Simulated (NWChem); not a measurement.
# A workflow on the pair CCl2···SiHClO

Aim: the energy (singlet CHCl3OSi, revPBE-D3(BJ)/pcseg-1), then a single-point energy (singlet CCl2, revPBE-D3(BJ)/pcseg-1), then the energy (singlet SiHClO, revPBE-D3(BJ)/pcseg-1), then a single-point energy (singlet CCl2, revPBE-D3(BJ)/pcseg-1), then a single-point energy (singlet SiHClO, revPBE-D3(BJ)/pcseg-1) of CHCl3OSi and its partners. 

Program for the calculation: NWChem 7.3.0.

### Step 1. The molecule

CHCl3OSi: 7 atoms, total charge 0, spin state singlet. The two molecules were placed rigidly side by side, at 0.8 times their contact distance; the pair isn't optimised.

Bond lengths: Cl1–C2 1.708 Å, C2–Cl3 1.708 Å, O4–Si5 1.637 Å, Si5–Cl6 2.110 Å, O4–H7 0.963 Å. Angles: Cl1–C2–Cl3 109.5°, O4–Si5–Cl6 101.3°, Si5–O4–H7 120.4°.

### Step 2. The energy at revPBE-D3(BJ)/pcseg-1 (run 1)

The input, chcl3osi.nw:

```
start chcl3osi
title "CHCl3OSi"
memory total 2200 mb

geometry units angstrom noautosym nocenter noautoz
  Cl     1.236700    -0.329330     0.644300
  C     -0.231600    -0.585130    -0.189800
  Cl    -1.005100     0.914470    -0.454500
  O      3.560790     2.290330    -0.926000
  Si     3.643440     1.652090     0.578870
  Cl     3.269900     3.353720     1.770080
  H      3.377550     3.227660    -1.047950
end

basis spherical bse
  * library pcseg-1
end

dft
  xc revpbe cpbe96
  mult 1
  disp vdw 4
  grid fine
  convergence energy 1e-08
  maxiter 100
  mulliken
  print low
end

task dft energy
```

On the command line:

```bash
nwchem chcl3osi.nw > chcl3osi.out
```

Output, cut to the lines that bear on the results:

```text
[...]
 d= 0,ls=0.0,diis     1  -1783.3973355070 -2.23D+03  3.18D-02  1.33D+00     1.8
[...]
 d= 0,ls=0.0,diis    13  -1783.5646418013 -4.51D-09  5.74D-07  1.17D-09    17.2
         Total DFT energy =    -1783.564641801332
      One electron energy =    -3343.586510334655
           Coulomb energy =     1237.385967301052
    Exchange-Corr. energy =     -119.606395636480
 Nuclear repulsion energy =      442.260109830106
    Dispersion correction =       -0.017812961356
[...]
      Total Density - Mulliken Population Analysis
     ---------------------------------------------
    Atom       Charge   Shell Charges
 -----------   ------   -------------------------------------------------------
    1 Cl  17    16.95   2.00  1.99  1.29  0.67  5.99  3.79  1.17  0.05
    2 C    6     6.10   2.00  0.95  0.91  1.58  0.62  0.05
    3 Cl  17    16.94   2.00  1.99  1.28  0.68  5.99  3.81  1.15  0.05
    4 O    8     8.43   2.00  0.91  0.83  2.96  1.73  0.01
    5 Si  14    13.49   2.00  1.99  1.23  0.56  5.98  1.39  0.14  0.20
    6 Cl  17    17.32   2.00  1.99  1.26  0.72  5.99  3.84  1.51  0.02
    7 H    1     0.77   0.68  0.04  0.06
[...]
```

Wall time 18 s (1 thread of AMD EPYC 9R45 (Zen 5), shared host); peak memory 0.13 GiB.

### Step 3. CCl2: the energy at revPBE-D3(BJ)/pcseg-1 (run 2)

The input, ccl2.nw:

```
START ccl2
memory total 2200 mb

GEOMETRY units au noautosym nocenter noautoz
 Cl   2.33702430  -0.62234350   1.21755054
 C   -0.43766057  -1.10573545  -0.35867002
 Cl  -1.89936373   1.72809785  -0.85888052
END

BASIS "ao basis" spherical bse
 * library pcseg-1
END

DFT
 xc revpbe cpbe96
 disp vdw 4
 grid fine
 convergence energy 1e-08
 maxiter 100
 mulliken
 noprint "final vectors analysis"
END

TASK dft energy
```

On the command line:

```bash
nwchem ccl2.nw > ccl2.out
```

Output, cut to the lines that bear on the results:

```text
[...]
          Wavefunction type:  closed shell.
          No. of atoms     :     3
          No. of electrons :    40
[...]
          Charge           :     0
          Spin multiplicity:     1
[...]
          AO basis - number of functions:    50
[...]
              XC Information
              --------------
                        RevPBE Exchange Functional  1.000
            Perdew 1991 LDA Correlation Functional  1.000 local
           PerdewBurkeErnz. Correlation Functional  1.000 non-local
[...]
 d= 0,ls=0.0,diis     1   -958.0921593643 -1.08D+03  3.84D-02  7.03D-01     0.5
[...]
 d= 0,ls=0.0,diis    10   -958.1866379457 -3.68D-09  5.62D-07  4.89D-10     3.0
         Total DFT energy =     -958.186637945745
      One electron energy =    -1555.854801899313
           Coulomb energy =      541.281800221460
    Exchange-Corr. energy =      -61.641812416490
 Nuclear repulsion energy =      118.034069041060
    Dispersion correction =       -0.005892892463
[...]
      Total Density - Mulliken Population Analysis
     ---------------------------------------------
    Atom       Charge   Shell Charges
 -----------   ------   -------------------------------------------------------
    1 Cl  17    16.94   2.00  1.99  1.28  0.68  5.99  3.81  1.15  0.05
    2 C    6     6.11   2.00  0.95  0.91  1.58  0.63  0.05
    3 Cl  17    16.94   2.00  1.99  1.28  0.68  5.99  3.81  1.15  0.05
[...]
```

It took 3.6 s on 1 thread of AMD EPYC 9R45 (Zen 5), shared host; peak memory 0.12 GiB.

### Step 4. SiHClO: the energy at revPBE-D3(BJ)/pcseg-1 (run 3)

The input, clhosi.nw:

```
start clhosi
title "ClHOSi"
memory stack 880 mb heap 220 mb global 1100 mb

geometry units angstroms noautosym nocenter noautoz
  O     3.560790    2.290330   -0.926000
  Si    3.643440    1.652090    0.578870
  Cl    3.269900    3.353720    1.770080
  H     3.377550    3.227660   -1.047950
end

basis "ao basis" spherical bse
  * library pcseg-1
end

dft
  xc revpbe cpbe96
  disp vdw 4
  grid fine
  convergence energy 1e-08
  maxiter 100
  mulliken
  noprint "final vectors analysis"
end

task dft energy
```

On the command line:

```bash
nwchem clhosi.nw > clhosi.out
```

Output, cut to the lines that bear on the results:

```text
[...]
          Wavefunction type:  closed shell.
          No. of atoms     :     4
          No. of electrons :    40
[...]
          Charge           :     0
          Spin multiplicity:     1
[...]
          AO basis - number of functions:    55
[...]
              XC Information
              --------------
                        RevPBE Exchange Functional  1.000
            Perdew 1991 LDA Correlation Functional  1.000 local
           PerdewBurkeErnz. Correlation Functional  1.000 non-local
[...]
 d= 0,ls=0.0,diis     1   -825.3046777897 -9.57D+02  2.92D-02  6.26D-01     0.6
[...]
 d= 0,ls=0.0,diis    11   -825.3762377398 -1.15D-09  6.62D-07  1.23D-09     4.0
         Total DFT energy =     -825.376237739822
      One electron energy =    -1402.479261823780
           Coulomb energy =      503.639517439988
    Exchange-Corr. energy =      -57.957288596231
 Nuclear repulsion energy =      131.428012909990
    Dispersion correction =       -0.007217669789
[...]
      Total Density - Mulliken Population Analysis
     ---------------------------------------------
    Atom       Charge   Shell Charges
 -----------   ------   -------------------------------------------------------
    1 O    8     8.43   2.00  0.91  0.83  2.96  1.72  0.01
    2 Si  14    13.49   2.00  1.99  1.23  0.61  5.98  1.36  0.12  0.19
    3 Cl  17    17.32   2.00  1.99  1.26  0.71  5.99  3.84  1.51  0.02
    4 H    1     0.77   0.68  0.04  0.06
[...]
```

It took 4.8 s on 1 thread of AMD EPYC 9R45 (Zen 5), shared host; peak memory 0.12 GiB.

### Step 5. CCl2 among ghost functions: the energy at revPBE-D3(BJ)/pcseg-1 (with ghost functions) (run 4)

The input, work.nw:

```
start work
memory stack 880 mb heap 220 mb global 1100 mb
charge 0

geometry noautosym nocenter noautoz
Cl     1.236700    -0.329330     0.644300
C     -0.231600    -0.585130    -0.189800
Cl    -1.005100     0.914470    -0.454500
bqO      3.560790     2.290330    -0.926000
bqSi     3.643440     1.652090     0.578870
bqCl     3.269900     3.353720     1.770080
bqH      3.377550     3.227660    -1.047950
end

basis spherical bse
Cl library pcseg-1
C library pcseg-1
bqO library O pcseg-1
bqSi library Si pcseg-1
bqCl library Cl pcseg-1
bqH library H pcseg-1
end

dft
xc revpbe cpbe96
disp vdw 4
grid fine
convergence energy 1e-08
iterations 100
mulliken
print low
end

task dft
```

On the command line:

```bash
nwchem work.nw > work.out
```

Output, cut to the lines that bear on the results:

```text
[...]
 d= 0,ls=0.0,diis     1   -958.0925006129 -1.08D+03  1.83D-02  7.05D-01     1.5
[...]
 d= 0,ls=0.0,diis    10   -958.1871688707 -4.07D-09  2.58D-07  3.64D-10    11.8
         Total DFT energy =     -958.187168870700
      One electron energy =    -1555.832005373965
           Coulomb energy =      541.256267007518
    Exchange-Corr. energy =      -61.639615193097
 Nuclear repulsion energy =      118.034077581463
    Dispersion correction =       -0.005892892619
[...]
      Total Density - Mulliken Population Analysis
     ---------------------------------------------
    Atom       Charge   Shell Charges
 -----------   ------   -------------------------------------------------------
    1 Cl  17    16.94   2.00  1.99  1.28  0.68  5.99  3.81  1.15  0.05
    2 C    6     6.11   2.00  0.95  0.91  1.58  0.63  0.05
    3 Cl  17    16.95   2.00  1.99  1.28  0.68  5.99  3.81  1.15  0.05
    4 X    0     0.00   0.00  0.00 -0.00 -0.00  0.00  0.00
    5 X    0     0.01   0.00  0.00 -0.00  0.01  0.00 -0.00  0.00 -0.00
    6 X    0    -0.00  -0.00 -0.00  0.00 -0.00 -0.00 -0.00 -0.00  0.00
    7 X    0     0.00  -0.00  0.00  0.00
[...]
```

Wall time 13 s (1 thread of AMD EPYC 9R45 (Zen 5), shared host); peak memory 0.13 GiB.

### Step 6. SiHClO among ghost functions: the energy at revPBE-D3(BJ)/pcseg-1 (with ghost functions) (run 5)

The input, clhosi.nw:

```
start clhosi
title "ClHOSi"
memory total 2200 mb

geometry noautosym nocenter noautoz
  O     3.560790    2.290330   -0.926000
  Si    3.643440    1.652090    0.578870
  Cl    3.269900    3.353720    1.770080
  H     3.377550    3.227660   -1.047950
  bqCl     1.236700    -0.329330     0.644300
  bqC     -0.231600    -0.585130    -0.189800
  bqCl    -1.005100     0.914470    -0.454500
end

basis spherical bse
  O library pcseg-1
  Si library pcseg-1
  Cl library pcseg-1
  H library pcseg-1
  bqCl library Cl pcseg-1
  bqC library C pcseg-1
end

dft
  xc revpbe cpbe96
  disp vdw 4
  grid fine
  convergence energy 1e-08
  maxiter 100
  mulliken
  print low
end

task dft energy
```

On the command line:

```bash
nwchem clhosi.nw > clhosi.out
```

Output, cut to the lines that bear on the results:

```text
[...]
 d= 0,ls=0.0,diis     1   -825.3050875324 -9.57D+02  1.55D-02  6.27D-01     1.5
[...]
 d= 0,ls=0.0,diis    11   -825.3767303617 -1.16D-09  3.48D-07  1.23D-09    13.5
         Total DFT energy =     -825.376730361662
      One electron energy =    -1402.469815425867
           Coulomb energy =      503.628384703114
    Exchange-Corr. energy =      -57.956094879110
 Nuclear repulsion energy =      131.428012909990
    Dispersion correction =       -0.007217669789
[...]
      Total Density - Mulliken Population Analysis
     ---------------------------------------------
    Atom       Charge   Shell Charges
 -----------   ------   -------------------------------------------------------
    1 O    8     8.43   2.00  0.91  0.83  2.96  1.72  0.01
    2 Si  14    13.49   2.00  1.99  1.24  0.60  5.98  1.36  0.13  0.19
    3 Cl  17    17.32   2.00  1.99  1.26  0.72  5.99  3.84  1.51  0.02
    4 H    1     0.77   0.68  0.04  0.06
    5 X    0     0.01   0.00  0.00 -0.00  0.00 -0.00 -0.00  0.00  0.00
    6 X    0    -0.00  -0.00  0.00 -0.00 -0.00 -0.00 -0.00
    7 X    0     0.00   0.00  0.00 -0.00  0.00 -0.00 -0.00  0.00 -0.00
[...]
```

Wall time 14 s (1 thread of AMD EPYC 9R45 (Zen 5), shared host); peak memory 0.13 GiB.

### Step 7. Outcome

| quantity | value |
| --- | --- |
| run 1, revPBE-D3(BJ)/pcseg-1: total energy | -1783.56464 Eh |
| run 1, revPBE-D3(BJ)/pcseg-1: dispersion energy | -46.77 kJ/mol |
| CCl2: total energy | -958.18664 Eh |
| CCl2: dipole moment | 1.33 D |
| CCl2: dispersion energy | -15.47 kJ/mol |
| SiHClO: total energy | -825.37624 Eh |
| SiHClO: dipole moment | 1.18 D |
| SiHClO: dispersion energy | -18.95 kJ/mol |
| CCl2 among ghost functions: total energy | -958.18717 Eh |
| CCl2 among ghost functions: dispersion energy | -15.47 kJ/mol |
| SiHClO among ghost functions: total energy | -825.37673 Eh |
| SiHClO among ghost functions: dispersion energy | -18.95 kJ/mol |
| interaction energy of the rigid parts CCl2 and SiHClO (parts in their own basis; closest atoms 3.12 Å apart) | -0.048 eV |
| interaction energy of the rigid parts CCl2 and SiHClO (parts in the whole basis, counterpoise; closest atoms 3.12 Å apart) | -0.020 eV |

In words: The interaction energy of the rigid parts CCl2 and SiHClO (parts in their own basis; closest atoms 3.12 Å apart) is −0.05 eV (−1.1 kcal/mol): the parts attract. Without counterpoise this holds the superposition error of the basis. The interaction energy of the rigid parts CCl2 and SiHClO (parts in the whole basis, counterpoise; closest atoms 3.12 Å apart) is −0.02 eV (−0.5 kcal/mol): the parts attract. The basis-set superposition error is 2.7 kJ/mol. Mulliken charges (run 1, revPBE-D3(BJ)/pcseg-1) run from -0.43 on O4 to +0.51 on Si5; they depend strongly on the basis. Mulliken charges (CCl2) run from -0.11 on C2 to +0.06 on Cl1; they depend strongly on the basis. Mulliken charges (SiHClO) run from -0.43 on O1 to +0.51 on Si2.
